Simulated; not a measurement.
# CaSi2N2: what a guessed cell relaxes into, part 3 of 3

The task: take a trial cell of CaSi2N2 to zero force and stress.

DFT PBE, scalar-relativistic, plane waves, PAW.

## Step 6: Final relaxation

The end of the coarse run is made exact in the group found at a tolerance of 0.06 Å and reduced to its primitive cell.

File input.yaml:

```yaml
crystal:
  lattice:
    - [-1.7684576724, 1.7684576724, 5.835925516]
    - [1.7684576724, -1.7684576724, 5.835925516]
    - [1.7684576724, 1.7684576724, -5.835925516]
  atoms:
    - { symbol: Ca, position: [0.0, 0.0, 0.0] }
    - { symbol: Si, position: [0.309822007, 0.309822007, 0.0] }
    - { symbol: Si, position: [0.690177993, 0.690177993, 0.0] }
    - { symbol: "N", position: [0.75, 0.25, 0.5] }
    - { symbol: "N", position: [0.25, 0.75, 0.5] }
basis:
  ecutwfc: 420
kpoints:
  mp_grid: { grid: [14, 14, 14] }
hamiltonian:
  xc: pbe
scf:
  occupations: { method: gaussian, width: 0.1 }
output:
  forces: true
  stress: true
  eigenvalues: true
  write_density: true
  write_potential: true
  elf: true
  volumetric_format: npy
relax:
  adjacent_minimum: "off"
  f_tol: 0.01
  max_steps: 80
  cell: { stress_tol: 0.05 }
```

Run with:

```sh
> dft run input.yaml --threads 1 --pin off --max-ram 2560MiB --backend cpu --events-out ev --progress --plain --runs-dir out
```

What it wrote:

```text
Warning: RAYON_NUM_THREADS=1 ignored (pool sized by the plan → 1); use --threads N
basis.fft_grid_basis auto: the FFT boxes are laid along the combinations [[1, -1, 0], [0, 1, 0], [1, 0, 1]] of the cell's own vectors, 5.002, 6.349 and 3.537 Å long. The dense box has 36×45×24 points. Along the cell's own vectors, as sized, it would have 45×45×45, 2.34 times as many. Of the 16 symmetry operations that the crystal satisfies within crystal.symmetry.tolerance (time reversal apart; of a slab, those that keep its plane) the dense box along the cell's own vectors carries 16, and the one as laid loses 14 of those. basis.fft_grid_basis: typed keeps the cell's own vectors: state it where this run's energies or levels are differenced outside the engine with another run's, or held beside a run that keeps those vectors. Those combinations have planes normal to reciprocal vector 3, as the cell's own vectors have. Each planar average written beside output.write_density, output.write_potential has a row for each plane of the box: 24. The volumetric files lie along those combinations, not along the cell's own vectors: a cube or XSF file states them, and fields.json those of NumPy files.
Engine: dft, x86_64-unknown-linux-gnu
Pseudopotentials: kind: paw
Pseudopotential: Ca, paw, valence charge 10, recommended cutoff 420 eV (normal), Ca.paw
Pseudopotential: Si, paw, valence charge 4, recommended cutoff 420 eV (normal), Si.paw
Pseudopotential: N, paw, valence charge 5, recommended cutoff 420 eV (normal), N.paw
Functional definition: PBE
  parameter kappa = 0.804
  parameter beta = 0.06672455060314922
  exchange = pbe_x(kappa = kappa, mu = beta*pi^2/3)
  correlation = pbe_c(beta = beta)
Crystal: 5 atoms, lattice volume = 73.006 Å³
Basis set: ecut = 420 eV, 1419 PW (Γ), FFT grids on a1−a2, a2, a1+a3, exchange–correlation on 72×90×48 points (8 copies of the dense FFT grid, shifted against one another)
Bands: 19, of which v1, the nominal top of the filled ones, is band 14 counted from 1 (13 counted from 0)
Symmetry: 16 space group operations
Space group: I4/mmm (ITA 139), of the structure as read, at distance tolerance 4.2e-5 Å
k-points: 244 of 2744
Non-local potential: Ca, projectors of the file, l = 0: 3, l = 1: 2, l = 2: 2
Non-local potential: Si, projectors of the file, l = 0: 2, l = 1: 2, l = 2: 2
Non-local potential: N, projectors of the file, l = 0: 2, l = 1: 2, l = 2: 1
PAW form: soft (Blöchl's): semilocal exchange-correlation on the pseudo side does not see the compensation charge
PAW one-centre angular grid: Ca, 110 points (default); XC on 64 Gauss nodes
PAW one-centre angular grid: Si, 110 points (default); XC on 64 Gauss nodes
PAW one-centre angular grid: N, 110 points (default); XC on 64 Gauss nodes
Initial density: superposition of atomic densities (neutral atoms: chi_scale 0, normalization atom), corrected by the library's trained network
Initial wavefunctions: pseudopotential atomic-orbital guess
Functional: x = pbe(κ = 0.804, μ = 0.2195149727645171), c = pbe(β = 0.06672455060314922)
SCF iter   1: F=—  HF=-3857.705309 eV  |F-HF|=—  |Δ(HF+E_count)|=         —  Δρ=5.84e-3  dr2=3.35e-2  ethr=1.77e-3  ⟨swp⟩=7.8  Hψ=29082  notcnv=0
preconditioner: auto → Kerker (q_TF=auto, 2.326 Å⁻¹)  [metal: Δε(μ)=0.020 eV  Ē_g=9.504 eV  σ=0.100 eV  W_gap=0.11  n_scr=12 (ndim 8)  ℏωp=19.4 eV  f_vac=0.000  D(μ)=0.80/eV (n_scr^D=2)]
SCF iter   2: F=—  HF=-3857.702819 eV  |F-HF|=—  |Δ(HF+E_count)|=   2.49e-3  Δρ=3.35e-3  dr2=1.11e-2  ethr=1.20e-4  ⟨swp⟩=1.0  Hψ=6588  notcnv=0
SCF iter   3: F=—  HF=-3857.702468 eV  |F-HF|=—  |Δ(HF+E_count)|=   3.51e-4  Δρ=5.92e-4  dr2=4.23e-4  ethr=3.96e-5  ⟨swp⟩=2.0  Hψ=5162  notcnv=0
SCF iter   4: F=—  HF=-3857.702520 eV  |F-HF|=—  |Δ(HF+E_count)|=   5.21e-5  Δρ=2.20e-4  dr2=8.09e-5  ethr=1.51e-6  ⟨swp⟩=2.1  Hψ=6228  notcnv=0
SCF iter   5: F=—  HF=-3857.702514 eV  |F-HF|=—  |Δ(HF+E_count)|=   6.86e-6  Δρ=1.21e-4  dr2=8.38e-6  ethr=2.89e-7  ⟨swp⟩=2.0  Hψ=6200  notcnv=0  defer=13
SCF iter   6: F=—  HF=-3857.702512 eV  |F-HF|=—  |Δ(HF+E_count)|=   1.82e-6  Δρ=1.82e-5  dr2=5.27e-7  ethr=2.99e-8  ⟨swp⟩=2.0  Hψ=6955  notcnv=0  defer=17
SCF iter   7: F=-3857.702512 eV  HF=-3857.702512 eV  |F-HF|=1.15e-8  |Δ(HF+E_count)|=   4.13e-8  Δρ=4.41e-6  dr2=2.72e-8  ethr=3.57e-10  ⟨swp⟩=11.2  Hψ=33160  notcnv=0
SCF 1 converged in 7 iterations: F = -3857.702512 eV  dr2 = 2.72e-8
relax step   1: F+E_penalty+E_count = -3857.70251164 eV  Δ(F+E_penalty+E_count) = +0.000e0 eV  max|allowed force component| = 2.358e-2 eV/Å  Δτ_max = 0.0000 Å  P = +0.096 GPa  Ω = 73.006 Å³  (7 SCF iters, dr2 threshold 1.00e-7 eV, accepted)
Crystal: 5 atoms, lattice volume = 73.172 Å³
Initial density: handed on by an earlier stage of this run
Initial wavefunctions: those handed on with the density
iter 1 solved again at ethr=1.53e-7 eV; its pass at ethr=3.10e-3 eV (dr2=4.29e-5 eV) is discarded
SCF iter   1: F=—  HF=-3857.702508 eV  |F-HF|=—  |Δ(HF+E_count)|=         —  Δρ=1.92e-4  dr2=4.32e-5  ethr=1.53e-7  ⟨swp⟩=2.4  Hψ=27748  notcnv=0
preconditioner: auto → Kerker (q_TF=auto, 2.325 Å⁻¹)  [metal: Δε(μ)=0.011 eV  Ē_g=9.447 eV  σ=0.100 eV  W_gap=0.06  n_scr=12 (ndim 8)  ℏωp=19.4 eV  f_vac=0.000  D(μ)=0.86/eV (n_scr^D=2)]
SCF iter   2: F=—  HF=-3857.702489 eV  |F-HF|=—  |Δ(HF+E_count)|=   1.97e-5  Δρ=1.03e-4  dr2=1.08e-5  ethr=1.53e-7  ⟨swp⟩=1.6  Hψ=5006  notcnv=0
SCF iter   3: F=—  HF=-3857.702488 eV  |F-HF|=—  |Δ(HF+E_count)|=   4.83e-7  Δρ=3.94e-5  dr2=1.97e-6  ethr=3.86e-8  ⟨swp⟩=2.7  Hψ=6998  notcnv=0
SCF iter   4: F=-3857.702488 eV  HF=-3857.702488 eV  |F-HF|=2.09e-8  |Δ(HF+E_count)|=   1.18e-7  Δρ=1.14e-5  dr2=1.17e-7  ethr=8.94e-10  ⟨swp⟩=6.8  Hψ=29920  notcnv=0
SCF 2 converged in 4 iterations: F = -3857.702488 eV  dr2 = 1.17e-7
relax step   2: F+E_penalty+E_count = -3857.70248805 eV  Δ(F+E_penalty+E_count) = +2.359e-5 eV  max|allowed force component| = 4.766e-3 eV/Å  Δτ_max = 0.0005 Å  P = +0.005 GPa  Ω = 73.172 Å³  energy of the carried Pulay correction = -2.783e-4 eV  (4 SCF iters, dr2 threshold 2.50e-7 eV, accepted)
Crystal: 5 atoms, lattice volume = 73.223 Å³
iter 1 solved again at ethr=1.89e-8 eV; its pass at ethr=3.10e-3 eV (dr2=5.30e-6 eV) is discarded
SCF iter   1: F=—  HF=-3857.702442 eV  |F-HF|=—  |Δ(HF+E_count)|=         —  Δρ=7.87e-5  dr2=5.59e-6  ethr=1.89e-8  ⟨swp⟩=2.5  Hψ=27740  notcnv=0
preconditioner: auto → Kerker (q_TF=auto, 2.324 Å⁻¹)  [metal: Δε(μ)=0.012 eV  Ē_g=9.440 eV  σ=0.100 eV  W_gap=0.07  n_scr=12 (ndim 8)  ℏωp=19.4 eV  f_vac=0.000  D(μ)=0.87/eV (n_scr^D=2)]
SCF iter   2: F=—  HF=-3857.702426 eV  |F-HF|=—  |Δ(HF+E_count)|=   1.67e-5  Δρ=3.98e-5  dr2=1.16e-6  ethr=1.89e-8  ⟨swp⟩=2.6  Hψ=7034  notcnv=0
SCF iter   3: F=—  HF=-3857.702426 eV  |F-HF|=—  |Δ(HF+E_count)|=   5.82e-8  Δρ=1.59e-5  dr2=2.15e-7  ethr=4.13e-9  ⟨swp⟩=1.4  Hψ=4866  notcnv=0
SCF iter   4: F=-3857.702426 eV  HF=-3857.702426 eV  |F-HF|=1.42e-9  |Δ(HF+E_count)|=   2.77e-8  Δρ=3.44e-6  dr2=9.54e-9  ethr=5.42e-11  ⟨swp⟩=6.0  Hψ=27661  notcnv=0
SCF 3 converged in 4 iterations: F = -3857.702426 eV  dr2 = 9.54e-9
relax step   3: F+E_penalty+E_count = -3857.70242576 eV  Δ(F+E_penalty+E_count) = +6.229e-5 eV  max|allowed force component| = 2.618e-3 eV/Å  Δτ_max = 0.0001 Å  P = -0.011 GPa  Ω = 73.223 Å³  energy of the carried Pulay correction = -3.625e-4 eV  (4 SCF iters, dr2 threshold 1.52e-8 eV, accepted)
Initial wavefunctions: pseudopotential atomic-orbital guess (no wavefunctions were taken with the density)
iter 1 solved again at ethr=2.75e-7 eV; its pass at ethr=3.10e-3 eV (dr2=7.71e-5 eV) is discarded
SCF iter   1: F=—  HF=-3857.702778 eV  |F-HF|=—  |Δ(HF+E_count)|=         —  Δρ=1.89e-5  dr2=3.35e-8  ethr=2.75e-7  ⟨swp⟩=3.0  Hψ=41222  notcnv=0
eigensolver tolerance schedule: the retry pair's looser diagonalisation over-reported the residual by 2299.68 of it (diagonalisation noise at 0.26 of the residual, at the tolerance the schedule requests for it); recorded, not acted on — ethr = c·dr2/N_el stays at c = 1.0e-1
preconditioner: auto → Kerker (q_TF=auto, 2.324 Å⁻¹)  [metal: Δε(μ)=0.012 eV  Ē_g=9.439 eV  σ=0.100 eV  W_gap=0.07  n_scr=12 (ndim 8)  ℏωp=19.4 eV  f_vac=0.000  D(μ)=0.87/eV (n_scr^D=2)]
SCF iter   2: F=—  HF=-3857.702762 eV  |F-HF|=—  |Δ(HF+E_count)|=   1.56e-5  Δρ=9.94e-6  dr2=1.13e-8  ethr=1.20e-10  ⟨swp⟩=2.2  Hψ=8167  notcnv=0
SCF iter   3: F=—  HF=-3857.702763 eV  |F-HF|=—  |Δ(HF+E_count)|=   1.15e-7  Δρ=1.59e-6  dr2=1.25e-9  ethr=4.03e-11  ⟨swp⟩=2.0  Hψ=7054  notcnv=0
SCF iter   4: F=—  HF=-3857.702763 eV  |F-HF|=—  |Δ(HF+E_count)|=   1.15e-9  Δρ=4.92e-7  dr2=1.85e-10  ethr=4.46e-12  ⟨swp⟩=2.0  Hψ=6453  notcnv=0
SCF iter   5: F=-3857.702763 eV  HF=-3857.702763 eV  |F-HF|=4.55e-13  |Δ(HF+E_count)|=  1.81e-10  Δρ=9.65e-8  dr2=8.32e-12  ethr=1.00e-12  ⟨swp⟩=6.1  Hψ=21543  notcnv=0
SCF 4 converged in 5 iterations: F = -3857.702763 eV  dr2 = 8.32e-12
relax step   4: F+E_penalty+E_count = -3857.70276251 eV  Δ(F+E_penalty+E_count) = -3.368e-4 eV  max|allowed force component| = 2.700e-3 eV/Å  Δτ_max = 0.0000 Å  P = -0.003 GPa  Ω = 73.223 Å³  stress off target by 5.75e-3 GPa  SCF on the basis re-selected at this cell (its energy is not comparable with the rows above)  (5 SCF iters)
basis re-selected at this cell: Δ(F+E_penalty+E_count) = -3.368e-4 eV, ΔP = +0.008 GPa vs the last step (what re-selecting the basis moved, of the pressure what is left beyond the Pulay correction that the steps carried, after the strain that the cell walked since its last selection, with what the two solves' SCF thresholds leave and, on support functions, any second-order correction that the steps lacked; it is no measure of the basis error at this ecutwfc). This SCF's stress stands 5.75e-3 GPa from its target on what of the cell is left free (relax.cell.stress_tol is 5.00e-2 GPa) and its largest allowed force component is 2.70e-3 eV/Å (relax.f_tol is 1.00e-2 eV/Å): within both
SCF converged after 5 iterations
Free energy (F): -3857.702763 eV
Harris-Foulkes:  -3857.702763 eV  (|F-HF|=4.55e-13)
Internal energy: -3857.698398 eV  (E = F + TS)
E sigma→0 (E₀):  -3857.700580 eV
Entropy (-TS):   -0.004364 eV (-0.873 meV/atom)
Fermi energy:    9.655972 eV
--- Per-component energies (eV) ---
  E_band       = -107.724698
  E_kinetic    = 632.100813
  E_local      = -1311.934905  (includes V_loc(G=0)·N_el)
  E_nonlocal   = 203.439282
  E_hartree    = 449.166398
  E_xc         = -371.152097
  E_vxc        = -422.183143  (∫ρ·V_xc dr)
  E_paw        = -2138.069896  (= ΣΔE_a)
  E_vpaw       = -107.479702  (= ΣTr[D̂ρ^β])
  E_aug_tail   = 0.000198  (compensation charges beyond the density's cutoff)
  E_ewald      = -1321.248192
  E_smearing   = -0.004364  (= −TS)
  E_closure    = -0.000000  (closes the sum)
  Σ components = -3857.702763   (vs F -3857.702763, Δ=0.00e0)
--- Forces (eV/Å), atoms counted from 1 ---
  atom   1  Ca     0.00000000     0.00000000     0.00000000
  atom   2  Si     0.00000000     0.00000000    -0.00270038
  atom   3  Si     0.00000000     0.00000000     0.00270038
  atom   4  N     -0.00000000    -0.00000000     0.00000000
  atom   5  N     -0.00000000    -0.00000000     0.00000000
  max |Σ_I F_I| component: 3.12e-17 eV/Å
--- Stress (GPa, compression-positive) ---
       -0.001919      -0.000000       0.000000
       -0.000000      -0.001919      -0.000000
        0.000000      -0.000000      -0.005747
  P = ⅓ Tr σ = -0.0032 GPa (-0.032 kbar)
--- Band table (eV; the first three rows and the last of 244) ---
  k-point 0: bands = ["-32.8437", "-13.8892", "-13.7374", "-13.7374", "-9.7826", "-4.4225", "0.7235", "1.0665", "1.0665", "4.5474", "6.4256", "6.7027", "6.7027", "8.6370", "10.6334", "10.8693", "11.0798", "12.4242", "12.4242"]
  k-point 1: bands = ["-32.8421", "-13.8866", "-13.7473", "-13.7460", "-9.6906", "-4.6286", "0.5405", "1.1488", "1.4264", "4.6029", "6.1751", "6.2001", "6.8263", "8.9995", "10.6923", "10.9014", "10.9825", "12.2892", "12.4331"]
  k-point 2: bands = ["-32.8374", "-13.8795", "-13.7743", "-13.7701", "-9.4181", "-5.1130", "0.0774", "1.4094", "2.3636", "4.2688", "5.4607", "5.7634", "7.0261", "9.8707", "10.7110", "10.8709", "10.9647", "11.6344", "11.9347"]
  k-point 243: bands = ["-32.8437", "-13.9000", "-13.7375", "-13.7375", "-9.7459", "-4.4241", "0.3041", "1.0757", "1.0757", "6.5319", "6.7050", "6.7050", "6.7896", "7.2588", "8.5327", "10.3398", "11.6115", "11.6115", "12.4627"]
--- Relaxed structure (3 steps of the walk, 3 accepted, 1 SCFs on fresh bases) ---
  F+E_penalty+E_count = -3857.70276251 eV   max|allowed force component| = 2.700e-3 eV/Å   (the final SCF, on the basis selected at the relaxed cell)
  cell:  # Å, volume = 73.2227 Å³
    - [-1.7675566339604842, 1.7675566339604842, 5.859212314682322]
    - [1.7675566339604842, -1.7675566339604842, 5.859212314682322]
    - [1.7675566339604842, 1.7675566339604842, -5.859212314682322]
  atoms:
    - { symbol: Ca, position: [6.96677525385447e-22, 6.966775253854048e-22, -3.335200240716776e-35] }
    - { symbol: Si, position: [0.3097671796318907, 0.3097671796318907, 2.4324563253512927e-35] }
    - { symbol: Si, position: [0.6902328203681093, 0.6902328203681093, 2.735986680721634e-35] }
    - { symbol: N, position: [0.75, 0.25000000000000006, 0.5] }
    - { symbol: N, position: [0.25000000000000006, 0.75, 0.5] }
```

It took 2.8 min on 1 thread of Intel Xeon at 2.50GHz (Skylake/Cascade Lake), shared host; peak memory 0.6 GiB.

Relaxation path:

| step | energy from step 1 (eV/cell) | largest force component (eV/Å) | pressure (GPa) | volume (Å³) |
| --- | --- | --- | --- | --- |
| 1 | 0.0000 | 0.0236 | 0.10 | 73.01 |
| 2 | 0.0000 | 0.0048 | 0.00 | 73.17 |
| 3 | 0.0001 | 0.0026 | -0.01 | 73.22 |
| 4 | -0.0003 | 0.0027 | 0.00 | 73.22 |

Step 1 is the start. Step 4 repeats the geometry before it on a plane-wave basis chosen anew for that cell, so its energy need not be comparable with the rows above.

Lengths and angles in the start's conventional setting:

|  | before | after | change |
| --- | --- | --- | --- |
| a (Å) | 3.537 | 3.535 | -0.1 % |
| b (Å) | 3.537 | 3.535 | -0.1 % |
| c (Å) | 11.672 | 11.718 | +0.4 % |
| volume (Å³/atom) | 14.60 | 14.64 | +0.3 % |
| shortest distance (Å) | 1.901 | 1.901 | 0.0 % |
| space group (0.01 Å) | I4/mmm | I4/mmm | same |

Forces and stress were held to the start's 16 operations: a distortion of lower symmetry was not tested.

Axes a, b and c in the maps are those of this run's conventional cell (a, b, c = 3.535, 3.535, 11.718 Å).

Density in a lattice plane of the grid's cell (edges 3.54 and 11.72 Å, at 0.000 of the third edge), which holds Ca and Si and N.

Values in e/Å³, 12 rows by 6 columns:
```
0.39 0.16 0.06 0.06 0.06 0.16
0.05 0.07 0.21 0.38 0.21 0.07
0.26 0.44 1.86 3.59 1.85 0.44
0.15 0.35 0.35 0.38 0.36 0.35
0.27 0.19 0.09 0.06 0.09 0.19
0.08 0.07 0.05 0.04 0.05 0.07
0.27 0.19 0.09 0.06 0.09 0.19
0.15 0.35 0.36 0.38 0.35 0.35
0.26 0.44 1.85 3.59 1.86 0.44
0.05 0.07 0.21 0.38 0.21 0.07
0.39 0.16 0.06 0.06 0.06 0.16
6.92 2.83 0.13 0.04 0.13 2.83
```
Columns run along the first of these edges and rows up along the second, over one cell in 6 and 12 even steps from the bottom left corner. Atoms in the plane (fractional): Ca at (0.00, 0.00), Si at (0.00, 0.31), Si at (0.00, 0.69), N at (0.50, 0.75), N at (0.50, 0.25).

ELF in the same plane.

Ten even steps from '0' (0.01) to '9' (0.98):
```
88200038
10001000
00123210
11477741
14870784
32787872
76533356
99731379
87520257
33200023
87520257
99731379
76533356
32787872
14870784
11477741
00123210
10001000
88300028
78600068
```
Columns run along the first of these edges and rows up along the second, over one cell in 8 and 20 even steps from the bottom left corner. Atoms in the plane (fractional): Ca at (0.00, 0.00), Si at (0.00, 0.31), Si at (0.00, 0.69), N at (0.50, 0.75), N at (0.50, 0.25).

Both are smooth fields of the valence electrons: close to the nuclei they are not physical.

Outside the cores ELF peaks at 0.98 beside Si, off the lines to its neighbours, 1.1 Å from Si; 0.88 on the N–Si line, 0.7 Å from N.

## Step 7: Variant: xc pbesol, eigensolver.kind davidson, preconditioner kerker, ecutwfc left out

File input.yaml:

```yaml
crystal:
  lattice:
    - [-1.767556634, 1.767556634, 5.8592123147]
    - [1.767556634, -1.767556634, 5.8592123147]
    - [1.767556634, 1.767556634, -5.8592123147]
  atoms:
    - { symbol: Ca, position: [0.0, 0.0, 0.0] }
    - { symbol: Si, position: [0.3097671796, 0.3097671796, 0.0] }
    - { symbol: Si, position: [0.6902328204, 0.6902328204, 0.0] }
    - { symbol: "N", position: [0.75, 0.25, 0.5] }
    - { symbol: "N", position: [0.25, 0.75, 0.5] }
kpoints:
  mp_grid: { grid: [14, 14, 14] }
hamiltonian:
  xc: pbesol
scf:
  occupations: { method: gaussian, width: 0.1 }
  eigensolver: { kind: davidson }
  mixing: { preconditioner: kerker }
output:
  forces: true
  eigenvalues: true
  stress: true
```

Run with:

```sh
> dft run input.yaml --threads 1 --pin off --max-ram 2560MiB --backend cpu --events-out ev --progress --plain --runs-dir out
```

What it wrote, shortened:

```text
Warning: RAYON_NUM_THREADS=1 ignored (pool sized by the plan → 1); use --threads N
[...]
[... 4 set-up lines as earlier in the session ...]
Functional definition: PBEsol
[...]
Crystal: 5 atoms, lattice volume = 73.223 Å³
[...]
  atom   5  N      0.00000000    -0.00000000     0.00000000
[...]
--- Stress (GPa, compression-positive) ---
       -2.959497       0.000000       0.000000
        0.000000      -2.959497      -0.000000
        0.000000       0.000000      -2.437861
  P = ⅓ Tr σ = -2.7856 GPa (-27.856 kbar)
--- Band table (eV; the first three rows and the last of 244) ---
  k-point 0: bands = ["-32.6962", "-13.8221", "-13.6685", "-13.6685", "-9.8700", "-4.4462", "0.5917", "0.9207", "0.9207", "4.4458", "6.3044", "6.5978", "6.5978", "8.4606", "10.5397", "10.7637", "10.9870", "12.3590", "12.3590"]
[...]
```

Wall time 66 s (1 thread of Intel Xeon at 2.50GHz (Skylake/Cascade Lake), shared host); peak memory 0.48 GiB.

| run | ending | energy change | pressure (GPa) | gap (eV) | force (eV/Å) | cycles | time |
| --- | --- | --- | --- | --- | --- | --- | --- |
| step 6 | converged | - | 0.0 | 0.00 | 0.00 | - | 2.8 min |
| variant | converged | not comparable | -2.8 | 0.00 | 0.18 | 7 | 66 s |

Total energies don't compare across a change of functional; the pressure goes from 0.0 to -2.8 GPa and the largest force goes from 0.00 to 0.18 eV/Å. At this fixed cell a lower pressure means that this functional prefers a smaller volume than the reference.

## Step 8: Outcome

What follows sums up all 3 parts. Changes of volume or cell count from the first structure of part 1.

| quantity | value |
| --- | --- |
| symmetry at the end (tolerance 0.05 Å) | space group I4/mmm (No. 139) |
| conventional cell | a = 3.535 Å, b = 3.535 Å, c = 11.718 Å, α = 90.00°, β = 90.00°, γ = 90.00° |
| volume | 14.64 Å³/atom |
| energy over the elements (uncorrected; H, N, O, F and Cl as molecules) | -0.24 eV/atom |
| gap on the mesh | none (metal) |

**Reading.** The space group I4/mmm (No. 139) is kept, and the volume per atom grows by 5.5 % from the first guess. A negative formation energy is needed for stability but isn't enough; other structures and compounds were not set against it here. No finished test with a distortion of lower symmetry is shown, so the end may be a saddle point. A spin-polarised run here lost its starting moments, which speaks against magnetism, though one start doesn't rule it out. Other magnetic orders were not searched.
